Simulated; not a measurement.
# Ga started on a Si site and a P vacancy in chalcopyrite ZnSiP2, 31 atoms, charge +1, part 2 of 2

PAW. Earlier steps stand in the parts before.

## (3) Run again with at most 2 cycles

in.yaml reads:

```yaml
crystal:
  lattice:
    - [10.704629, -0.000052, -0.000014]
    - [-0.000026, 5.352314, -0.000007]
    - [-0.000013, -0.000013, 10.445182]
  atoms:
    - { symbol: Zn, position: [0.005863, 0.003883, 0.002658] }
    - { symbol: Zn, position: [0.497380, 0.998658, 0.996394] }
    - { symbol: Zn, position: [0.993200, 0.511367, 0.242358] }
    - { symbol: Zn, position: [0.499544, 0.493008, 0.248779] }
    - { symbol: Zn, position: [0.250778, 0.004151, 0.748209] }
    - { symbol: Zn, position: [0.752235, 0.004383, 0.746407], spin: 0.143 }
    - { symbol: Zn, position: [0.252156, 0.494668, 0.492668] }
    - { symbol: Zn, position: [0.751461, 0.502738, 0.499496], spin: 0.143 }
    - { symbol: Si, position: [0.006203, 0.005680, 0.495703] }
    - { symbol: Si, position: [0.491306, 0.993859, 0.503988], spin: 0.143 }
    - { symbol: Si, position: [0.246588, 0.994654, 0.249595] }
    - { symbol: Si, position: [0.748957, 0.996915, 0.250647] }
    - { symbol: Si, position: [0.249320, 0.501409, 0.001555] }
    - { symbol: Si, position: [0.755818, 0.494230, 0.994231] }
    - { symbol: Si, position: [0.001287, 0.491885, 0.739734] }
    - { symbol: P, position: [0.133787, 0.246307, 0.120948] }
    - { symbol: P, position: [0.632654, 0.246629, 0.121706] }
    - { symbol: P, position: [0.113818, 0.244488, 0.620199] }
    - { symbol: P, position: [0.372992, 0.742830, 0.119169] }
    - { symbol: P, position: [0.870827, 0.753302, 0.125343] }
    - { symbol: P, position: [0.370973, 0.232909, 0.382047] }
    - { symbol: P, position: [0.872975, 0.244015, 0.371229] }
    - { symbol: P, position: [0.122346, 0.783538, 0.377996] }
    - { symbol: P, position: [0.622111, 0.771769, 0.367598] }
    - { symbol: P, position: [0.127659, 0.738656, 0.872328] }
    - { symbol: P, position: [0.621965, 0.747054, 0.871885], spin: 0.143 }
    - { symbol: P, position: [0.377996, 0.753386, 0.621969], spin: 0.143 }
    - { symbol: P, position: [0.886512, 0.760574, 0.627308] }
    - { symbol: P, position: [0.374412, 0.281894, 0.872979], spin: 0.143 }
    - { symbol: P, position: [0.871735, 0.262669, 0.871965] }
    - { symbol: Ga, position: [0.500737, 0.505993, 0.750519], spin: 0.143 }
  symmetry: { detect: false }
kpoints:
  mp_grid: { grid: [1, 1, 1], shift: [0.25, 0.25, 0.25] }
hamiltonian:
  xc: pbesol
total_charge: 1
magnetization:
  spin_polarized: true
scf:
  occupations: { method: fermi_dirac, width: 0.01 }
  max_iter: 2
output:
  forces: true
  eigenvalues: true
  stress: true
  write_density: true
  write_potential: true
  elf: true
  volumetric_format: npy
```

On the command line:

```sh
dft run in.yaml --threads 2 --pin off --max-ram 30400MiB --runs-dir r --events-out ev --progress --plain
```

Log:

```text
Pseudopotentials: kind: paw
Functional definition: PBEsol
  exchange = pbesol_x
  correlation = pbesol_c
Crystal: 31 atoms, lattice volume = 598.452 Å³
Basis set: ecut = 420 eV, 11625 PW (Γ), exchange–correlation on 144×72×144 points (8 copies of the dense FFT grid, shifted against one another)
Bands: 138, of which v1, the nominal top of the filled ones, is band 106 counted from 1 (105 counted from 0)
Symmetry: 1 space group operations
k-points: 1
Non-local potential: Zn, projectors of the file, l = 0: 2, l = 1: 2, l = 2: 3, l = 3: 1
Non-local potential: Si, projectors of the file, l = 0: 2, l = 1: 2, l = 2: 2
Non-local potential: P, projectors of the file, l = 0: 2, l = 1: 2, l = 2: 2
Non-local potential: Ga, projectors of the file, l = 0: 2, l = 1: 2, l = 2: 3, l = 3: 1
PAW form: soft (Blöchl's): semilocal exchange-correlation on the pseudo side does not see the compensation charge
PAW frozen core: Zn, regenerated for the run's functional, and the local potential with it (the file was generated under x = pbe(κ = 0.804, μ = 0.2195149727645171), c = pbe(β = 0.06672455060314922))
PAW frozen core: Si, regenerated for the run's functional, and the local potential with it (the file was generated under x = pbe(κ = 0.804, μ = 0.2195149727645171), c = pbe(β = 0.06672455060314922))
PAW frozen core: P, regenerated for the run's functional, and the local potential with it (the file was generated under x = pbe(κ = 0.804, μ = 0.2195149727645171), c = pbe(β = 0.06672455060314922))
PAW frozen core: Ga, regenerated for the run's functional, and the local potential with it (the file was generated under x = pbe(κ = 0.804, μ = 0.2195149727645171), c = pbe(β = 0.06672455060314922))
PAW one-centre angular grid: Zn, 590 points (default); XC on 64 Gauss nodes
PAW one-centre angular grid: Si, 110 points (default); XC on 64 Gauss nodes
PAW one-centre angular grid: P, 110 points (default); XC on 64 Gauss nodes
PAW one-centre angular grid: Ga, 590 points (default); XC on 64 Gauss nodes
Initial density: superposition of atomic densities (chi_scale 0.1, normalization cell)
Starting moments: Σ|m| = 1.001 μB on 7 of 31 sites
Initial wavefunctions: pseudopotential atomic-orbital guess
Functional: x = pbesol(κ = 0.804, μ = 0.12345679012345678), c = pbesol(β = 0.046)
SCF iter   1: F=—  HF=-45459.250549 eV  |F-HF|=—  |Δ(HF+E_count)|=         —  Δρ=2.41e-2 (↑2.35e-2 ↓2.41e-2)  dr2=1.75e1  dr2_m=1.33e-1  M=0.913 μB ∫|m|=0.926 μB  β_m=0.30  ethr=3.10e-3  ⟨swp⟩=11.5  Hψ=3513  notcnv=0
preconditioner: auto → Resta (q_TF=auto, 2.293 Å⁻¹)  ε∞=6.4  [insulator: Δε(μ)=0.062 eV  Ē_g=9.484 eV  σ=0.010 eV  W_gap=0.91  n_scr=118 (ndim 8)  ℏωp=22.0 eV  f_vac=0.000  D(μ)=8.29/eV (n_scr^D=38)  ε∞_Penn≈6.4]
spin=Collinear: Resta preconditioning applied to the charge; magnetization (m = ρ↑ − ρ↓) channel mixes plain (no charge-response kernel on spin).
SCF iter   2: F=—  HF=-45456.478262 eV  |F-HF|=—  |Δ(HF+E_count)|=    2.77e0  Δρ=1.72e-2 (↑1.64e-2 ↓1.72e-2)  dr2=7.88e0  dr2_m=7.00e-2  M=0.997 μB ∫|m|=1.009 μB  β_m=0.30  ethr=3.10e-3  ⟨swp⟩=9.5  Hψ=2200  notcnv=0
Error: did not converge after 2 iterations: dr2 = 7.88e0 (threshold 1.00e-7), under the density mixer `msr1`, which `scf.mixing.algorithm: auto` chose by the deck's other keys (type `scf.mixing.algorithm: msr1` to keep it); raise `scf.max_iter`, which need not help a stalled SCF, or adjust the mixing (`scf.mixing`) or, under a smearing, its width (`scf.occupations.width`, in either direction: anot [...]
```

It took 14 s on 2 threads of AMD EPYC 7R13, shared host.

No self-consistency after 2 cycles. The density residual dr2 fell from 17.5 to 7.88 eV (threshold 1.0e-7) and was still falling. Its numbers are not properties of the system.

Look at the input: scf.max_iter is 2. The limit on iterations ended the loop before it was done.

Remedy: delete scf.max_iter (the default then holds).

## (4) Variant: occupations cold

Edit in.yaml of step 3 so:

```diff
@@ -46,4 +46,4 @@
 scf:
-  occupations: { method: fermi_dirac, width: 0.01 }
-  max_iter: 2
+  occupations: { method: cold, width: 0.01 }
+  max_iter: 90
 output:
```

On the command line:

```sh
dft run in.yaml --threads 2 --pin off --max-ram 30400MiB --runs-dir r --events-out ev --progress --plain
```

Log, cut to the lines that bear on the results:

```text
Pseudopotentials: kind: paw
Functional definition: PBEsol
[...]
Crystal: 31 atoms, lattice volume = 598.452 Å³
Basis set: ecut = 420 eV, 11625 PW (Γ), exchange–correlation on 144×72×144 points (8 copies of the dense FFT grid, shifted against one another)
Bands: 138, of which v1, the nominal top of the filled ones, is band 106 counted from 1 (105 counted from 0)
Symmetry: 1 space group operations
k-points: 1
[...]
Starting moments: Σ|m| = 1.001 μB on 7 of 31 sites
[...]
SCF iter   1: F=—  HF=-45459.255428 eV  |F-HF|=—  |Δ(HF+E_count)|=         —  Δρ=2.41e-2 (↑2.34e-2 ↓2.41e-2)  dr2=1.74e1  dr2_m=1.36e-1  M=1.000 μB ∫|m|=1.011 μB  β_m=0.30  ethr=3.10e-3  ⟨swp⟩=8.0  Hψ=1360  notcnv=0  defer=20
[...]
spin=Collinear: Resta preconditioning applied to the charge; magnetization (m = ρ↑ − ρ↓) channel mixes plain (no charge-response kernel on spin).
[...]
Fermi energy:    6.391135 eV
Step filling:    the computed levels leave a gap of 0.2338 eV = 23.4 smearing widths at the electron count; against every level under it full and every level over it empty, smearing changes F+E_penalty+E_count by +1.33e-63 meV and its σ→0 estimate by -8.39e-60 meV
[...]
--- Forces (eV/Å), atoms counted from 1 ---
  atom   1  Zn    -0.52763446    -0.36863006    -0.55605486
  atom   2  Zn    -0.26157077     0.58492618    -0.02578294
  atom   3  Zn     0.94094098    -0.42589338     0.63057713
  atom   4  Zn    -0.20043830    -0.25528679     0.05037608
  atom   5  Zn     0.01946991     0.30760056     0.43159093
  atom   6  Zn    -0.01055727    -0.42255407     0.60526738
  atom   7  Zn    -0.86814170     0.63864357     0.43077923
  atom   8  Zn     0.28620331     0.58461641    -0.37557866
[...]
--- Stress (GPa, compression-positive) ---
        1.036791       0.235313      -1.035251
        0.235313       1.186695       0.240473
       -1.035251       0.240473       0.554368
  P = ⅓ Tr σ = 0.9260 GPa (9.260 kbar)
--- Band table (eV) ---
[...]
```

Run time: 38 s. Hardware: 2 threads of AMD EPYC 7R13, shared host; peak memory 1.3 GiB.

Compared with the base run, energy 0.0 meV/atom; forces by 0.000 eV/Å rms; frontier spacing 0.23 eV (base 0.23).

## (5) Run again with mixer linear

Edit in.yaml of step 4 so:

```diff
@@ -46,4 +46,5 @@
 scf:
-  occupations: { method: cold, width: 0.01 }
-  max_iter: 90
+  occupations: { method: fermi_dirac, width: 0.01 }
+  max_iter: 70
+  mixing: { algorithm: linear }
 output:
@@ -52,5 +53 @@
   stress: true
-  write_density: true
-  write_potential: true
-  elf: true
-  volumetric_format: npy
```

On the command line:

```sh
dft run in.yaml --threads 2 --pin off --max-ram 30400MiB --runs-dir r --events-out ev --progress --plain
```

Log:

```text
Error: YAML parse error: error: line 49 column 24: unknown variant `linear`, expected one of auto, anderson, broyden, msr1
  --> <input>:49:24
   |
47 |   occupations: { method: fermi_dirac, width: 0.01 }
48 |   max_iter: 70
49 |   mixing: { algorithm: linear }
   |                        ^ unknown variant `linear`, expected one of auto, anderson, broyden, msr1
50 | output:
51 |   forces: true
   |
```

It took 0.1 s on 2 threads of AMD EPYC 7R13, shared host.

The run ended at the input check. It says: «line 49 column 24: unknown variant `linear`, expected one of auto, anderson, broyden, msr1»

A value is not one that its key takes.

What to do: type the value in the form the key wants.

## (6) Results

This closing draws on all 2 parts.

| settings | status | cycles | time | energy from base (meV/atom) | forces from base (eV/Å rms) | filled to empty level on the mesh (eV) |
| --- | --- | --- | --- | --- | --- | --- |
| base | converged | 18 | 51 s (2 CPU threads) | 0 | 0 | 0.23 |
| at most 2 cycles | not converged | - | 14 s (2 CPU threads) | - | - | - |
| occupations cold | converged | 18 | 38 s (2 CPU threads) | 0.0 | 0.000 | 0.23 |
| mixer linear | refused | - | 0.1 s (2 CPU threads) | - | - | - |

2 of 3 variants gave no result: at most 2 cycles (not converged); mixer linear (refused).
